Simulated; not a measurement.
# LiH2ClO: the cost of one run

Method: DFT, PBE, plane-wave PAW, default files, scalar-relativistic, as far as a step names no other.

2 further runs of the same task are left out: 1 that didn't finish, 1 set aside as unsound or not needed.

## Step 1: Starting point

Symmetry: Cmcm, No. 63, orthorhombic system. The conventional cell has a = 7.583 Å, b = 7.681 Å, c = 7.623 Å, α = 90.00°, β = 90.00°, γ = 90.00°. Li (site symmetry m2m) has 2 O at 2.01 Å and 2 Cl at 2.54 Å as nearest neighbours. Around Li (site symmetry 2/m) lie 2 O at 2.05 Å and 4 Cl at 2.64 Å. Around H (site symmetry 1) lie 1 O at 0.99 Å. Around Cl (site symmetry m) lie 2 H at 2.17 Å and 3 Li at 2.54 to 2.64 Å. Around O (site symmetry m) lie 2 H at 0.99 Å.

Structure file:

```
Li H Cl O
1.0
     3.79175   -3.84035    0.00000
     3.79175    3.84035    0.00000
     0.00000    0.00000    7.62350
Li H Cl O
4 8 4 4
Cartesian
  3.7917 -1.3759 1.9059
  3.7917 1.3759 5.7176
  0.0000 0.0000 3.8117
  0.0000 0.0000 0.0000
  4.5595 -1.4092 4.3572
  3.0240 1.4092 0.5455
  4.5595 1.4092 3.2663
  3.0240 -1.4092 7.0780
  3.0240 1.4092 3.2663
  4.5595 -1.4092 7.0780
  3.0240 -1.4092 4.3572
  4.5595 1.4092 0.5455
  1.8171 0.2216 1.9059
  5.7664 -0.2216 5.7176
  1.8171 -0.2216 5.7176
  5.7664 0.2216 1.9059
  3.7918 -1.7956 3.8667
  3.7918 1.7956 0.0549
  3.7918 1.7956 3.7568
  3.7918 -1.7956 7.5686
```

The earlier run gave: gap on the mesh 5.51 eV, largest force 0.014 eV/Å, pressure 1.0 GPa.

The printed gradients, by site:

| site | atoms | first shell | V_zz (10²¹ V/m²) | η | C_Q (MHz) |
| --- | --- | --- | --- | --- | --- |
| Li1 | 1, 2 | 4 H at 2.57 Å, 2 O at 2.01 Å, 4 Cl at 2.54–2.89 Å | -0.23 | 0.12 | 0.224 (⁷Li) |
| Li3 | 3, 4 | 4 H at 2.61 Å, 2 O at 2.05 Å, 4 Cl at 2.64 Å | -0.20 | 0.12 | 0.196 (⁷Li) |
| H | 5, 6, 7, 8, … | 1 O at 0.99 Å; also 1 Cl at 2.17 Å | 3.40 | 0.13 | 0.235 (²H) |
| Cl | 13, 14, 15, 16 | 4 Li at 2.54–2.89 Å; also 2 H at 2.17 Å | -1.11 | 0.71 | 2.17 (³⁵Cl) |
| O | 17, 18, 19, 20 | 2 H at 0.99 Å, 2 Li at 2.01–2.05 Å | -13.40 | 0.75 | 8.29 (¹⁷O) |

C_Q = eQV_zz/h, which is 24.18 MHz for Q = 1 b and V_zz = 10²¹ V/m²; η = (V_xx − V_yy)/V_zz. Nuclear quadrupole moments: year-2017 set (Pyykkö).

## Step 2: Settings changed: scf.initial_density.chi_scale = 0.1

Contents of input.yaml:

```yaml
crystal:
  lattice:
    - [3.79175, -3.84035, 0.0]
    - [3.79175, 3.84035, 0.0]
    - [0.0, 0.0, 7.6235]
  atoms:
    - { symbol: Li, position: [0.6791388261, 0.3208611739, 0.25] }
    - { symbol: Li, position: [0.3208611739, 0.6791388261, 0.75] }
    - { symbol: Li, position: [0.0, 0.0, 0.5] }
    - { symbol: Li, position: [0.0, 0.0, 0.0] }
    - { symbol: H, position: [0.7847125171, 0.4177618227, 0.5715500064] }
    - { symbol: H, position: [0.2152874829, 0.5822381773, 0.0715500064] }
    - { symbol: H, position: [0.4177618227, 0.7847125171, 0.4284499936] }
    - { symbol: H, position: [0.5822381773, 0.2152874829, 0.9284499936] }
    - { symbol: H, position: [0.2152874829, 0.5822381773, 0.4284499936] }
    - { symbol: H, position: [0.7847125171, 0.4177618227, 0.9284499936] }
    - { symbol: H, position: [0.5822381773, 0.2152874829, 0.5715500064] }
    - { symbol: H, position: [0.4177618227, 0.7847125171, 0.0715500064] }
    - { symbol: Cl, position: [0.2107565249, 0.2684558996, 0.25] }
    - { symbol: Cl, position: [0.7892434751, 0.7315441004, 0.75] }
    - { symbol: Cl, position: [0.2684558996, 0.2107565249, 0.75] }
    - { symbol: Cl, position: [0.7315441004, 0.7892434751, 0.25] }
    - { symbol: O, position: [0.7337834511, 0.2662165489, 0.5072022418] }
    - { symbol: O, position: [0.2662165489, 0.7337834511, 0.0072022418] }
    - { symbol: O, position: [0.2662165489, 0.7337834511, 0.4927977582] }
    - { symbol: O, position: [0.7337834511, 0.2662165489, 0.9927977582] }
kpoints:
  mp_grid: { grid: [4, 4, 3] }
scf:
  occupations: { method: fermi_dirac, width: 0.02 }
  initial_density: { chi_scale: 0.1 }
hamiltonian:
  xc: pbe
  pseudopotentials: { kind: paw }
output:
  forces: true
  stress: true
  populations: true
  efg:
    quadrupole_moments_barn: { Li: -0.0401, H: 0.00285783, Cl: -0.08112, O: -0.02558 }
    contact_densities: true
```

Run with:

```sh
$ dft run input.yaml --threads 1 --pin off --max-ram 3072MiB --backend cpu --events-out ev --progress --plain --runs-dir out
```

Q: Estimate wall time and peak memory on 1 thread of Intel Xeon Platinum 8488C (Sapphire Rapids), shared host.

About 11 s, with a peak of 0.56 GiB.
